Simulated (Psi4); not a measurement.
# GeCl2 (SMILES Cl[Ge]Cl): DSD-PBEP86/aug-cc-pVDZ (density fitting for correlation)

What is the energy change on altering one bond length of GeCl2 at DSD-PBEP86/aug-cc-pVDZ (density fitting for correlation)? 

The results are computed with Psi4 1.11.

11 further runs of the same task are left out: 7 that didn't finish, 4 set aside as unsound or not needed.

## Step 1: The system as given

GeCl2 has 3 atoms, charge 0, and is taken as a singlet. As SMILES, `Cl[Ge]Cl`. The shape is that of a PBE0-D4/def2-TZVP optimisation.

Bond lengths: Cl1–Ge2 2.182 Å, Ge2–Cl3 2.182 Å. Angles: Cl1–Ge2–Cl3 100.0°.

## Step 2: The energy at DSD-PBEP86/aug-cc-pVDZ (density fitting for correlation)

calc.dat

```
memory 2200 MB

molecule system {
  Cl    -0.12362588    -3.17791463     0.79886282
  Ge    -0.79597154     0.12693290    -1.57228993
  Cl     0.91959742     3.05096283     0.77340821
  units bohr
  symmetry c1
}

set puream true
set e_convergence 1e-09
set d_convergence 1e-08
set scf_type pk
set dft_radial_points 99
set dft_spherical_points 590
set num_frozen_docc 19

e = energy("dsd-pbep86/aug-cc-pVDZ")
```

Command:

```console
$ psi4 -i calc.dat -o calc.out -n 1
```

calc.out:

```text
[...]
  Running in c1 symmetry.
[...]
  Nuclear repulsion =  309.669448072651790
[...]
  Multiplicity = 1
[...]
  Nalpha       = 33
  Nbeta        = 33
[...]
    Number of basis functions: 90
[...]
   @RKS iter   1: -2995.23223965549732   -3.86933e+00   1.14311e-02 DIIS/ADIIS
[...]
   @RKS iter  11: -2995.72119033622948   -1.40972e-11   6.08075e-09 DIIS
[...]
    Orbital Energies [Eh]
    ---------------------
    Doubly Occupied:
       1A   -403.100448     2A   -103.683623     3A   -103.683613
       4A    -51.445683     5A    -45.678136     6A    -45.677118
       7A    -45.676589     8A    -10.184542     9A    -10.184531
      10A     -7.748504    11A     -7.748493    12A     -7.745744
      13A     -7.745734    14A     -7.744887    15A     -7.744876
      16A     -6.956366    17A     -4.997085    18A     -4.993867
      19A     -4.990856    20A     -1.584829    21A     -1.583096
      22A     -1.580240    23A     -1.579961    24A     -1.576286
      25A     -1.020109    26A     -0.992753    27A     -0.632286
      28A     -0.490570    29A     -0.459757    30A     -0.450501
      31A     -0.423089    32A     -0.409979    33A     -0.360530
[...]
  @RKS Final Energy: -2995.72119033622948
   => Energetics <=
    Nuclear Repulsion Energy =            309.6694480726517895
    One-Electron Energy =               -4781.9895731918040838
    Two-Electron Energy =                1515.0017865379029445
    DFT Exchange-Correlation Energy =     -38.4028517549805315
    Empirical Dispersion Energy =           0.0000000000000000
    VV10 Nonlocal Energy =                  0.0000000000000000
    Total Energy =                      -2995.7211903362294834
[...]
 Multipole Moments:
 ------------------------------------------------------------------------------------
     Multipole            Electronic (a.u.)      Nuclear  (a.u.)        Total (a.u.)
 ------------------------------------------------------------------------------------
 L = 1.  Multiply by 2.5417464519 to convert [e a0] to [Debye]
 Dipole X            :          5.9028289           -5.0586256            0.8442033
 Dipole Y            :          0.4301373           -0.3685023            0.0616350
 Dipole Z            :          0.0000000            0.0000000            0.0000000
 Magnitude           :                                                    0.8464503
[...]
```

It took 2 min on 1 thread of Intel Xeon at 2.50GHz (Skylake/Cascade Lake), shared host; peak memory 0.96 GiB.

## Step 3: The distorted shape at the same level

calc.in

```
memory 2200 MB

molecule m {
  0 1
  Cl     0.41424308    -5.82175675     2.69575857
  Ge    -0.79597154     0.12693290    -1.57228993
  Cl     0.91959742     3.05096283     0.77340821
  units bohr
  symmetry c1
}

set globals {
  basis aug-cc-pVDZ
  puream true
  e_convergence 1e-09
  d_convergence 1e-08
  scf_type pk
  dft_radial_points 99
  dft_spherical_points 590
  num_frozen_docc 19
}

e, wfn = energy('dsd-pbep86', return_wfn=True)
print_variables()
```

Command:

```console
$ psi4 -i calc.in -o calc.out -n 1
```

calc.out:

```text
[...]
  Running in c1 symmetry.
[...]
  Nuclear repulsion =  237.048898651867773
[...]
  Multiplicity = 1
[...]
  Nalpha       = 33
  Nbeta        = 33
[...]
    Number of basis functions: 90
[...]
   @RKS iter   1: -2995.10079301099404   -4.23671e+00   1.13543e-02 ADIIS/DIIS
[...]
   @RKS iter  15: -2995.59516739023229   -1.50067e-11   2.23666e-09 DIIS
[...]
    Orbital Energies [Eh]
    ---------------------
    Doubly Occupied:
       1A   -403.213330     2A   -103.766730     3A   -103.560756
       4A    -51.556675     5A    -45.788876     6A    -45.788520
       7A    -45.787414     8A    -10.265885     9A    -10.056032
      10A     -7.829739    11A     -7.826807    12A     -7.826390
      13A     -7.619959    14A     -7.617453    15A     -7.617377
      16A     -7.063925    17A     -5.103325    18A     -5.101236
      19A     -5.097635    20A     -1.689979    21A     -1.689613
      22A     -1.685975    23A     -1.685298    24A     -1.683816
      25A     -1.080866    26A     -0.840033    27A     -0.692072
      28A     -0.506771    29A     -0.505923    30A     -0.495342
      31A     -0.297384    32A     -0.297236    33A     -0.290180
[...]
  @RKS Final Energy: -2995.59516739023229
   => Energetics <=
    Nuclear Repulsion Energy =            237.0488986518677734
    One-Electron Energy =               -4634.4198372773798837
    Two-Electron Energy =                1440.1329481119341835
    DFT Exchange-Correlation Energy =     -38.3571768766542860
    Empirical Dispersion Energy =           0.0000000000000000
    VV10 Nonlocal Energy =                  0.0000000000000000
    Total Energy =                      -2995.5951673902322909
[...]
 Multipole Moments:
 ------------------------------------------------------------------------------------
     Multipole            Electronic (a.u.)      Nuclear  (a.u.)        Total (a.u.)
 ------------------------------------------------------------------------------------
 L = 1.  Multiply by 2.5417464519 to convert [e a0] to [Debye]
 Dipole X            :          9.9841062           -6.9064919            3.0776142
 Dipole Y            :          6.7706966           -2.9268446            3.8438520
 Dipole Z            :         -0.0000000            0.0000000           -0.0000000
 Magnitude           :                                                    4.9241149
[...]
```

It took 1.8 min on 1 thread of Intel Xeon at 2.50GHz (Skylake/Cascade Lake), shared host; peak memory 0.91 GiB.

## Step 4: Results

At DSD-PBEP86/aug-cc-pVDZ (density fitting for correlation), 19 core orbitals frozen:

| quantity | value |
| --- | --- |
| first shape: total energy | -2995.92706 Eh |
| first shape: HOMO energy (SCF part's orbitals) | -9.81 eV |
| first shape: LUMO energy (SCF part's orbitals) | -1.41 eV |
| first shape: HOMO–LUMO gap (SCF part's orbitals) | 8.40 eV |
| distorted shape: total energy | -2995.80576 Eh |
| distorted shape: HOMO energy (SCF part's orbitals) | -7.90 eV |
| distorted shape: LUMO energy (SCF part's orbitals) | -3.63 eV |
| distorted shape: HOMO–LUMO gap (SCF part's orbitals) | 4.27 eV |
| energy change with the Cl1–Ge2 bond stretched from 2.182 to 3.927 Å | 3.301 eV |

**Reading.** With the Cl1–Ge2 bond stretched from 2.182 to 3.927 Å the energy rises by 3.30 eV (318 kJ/mol). The first shape isn't relaxed at this level, so the change isn't measured from a minimum. A restricted reference can't describe the breaking bond well at this length.
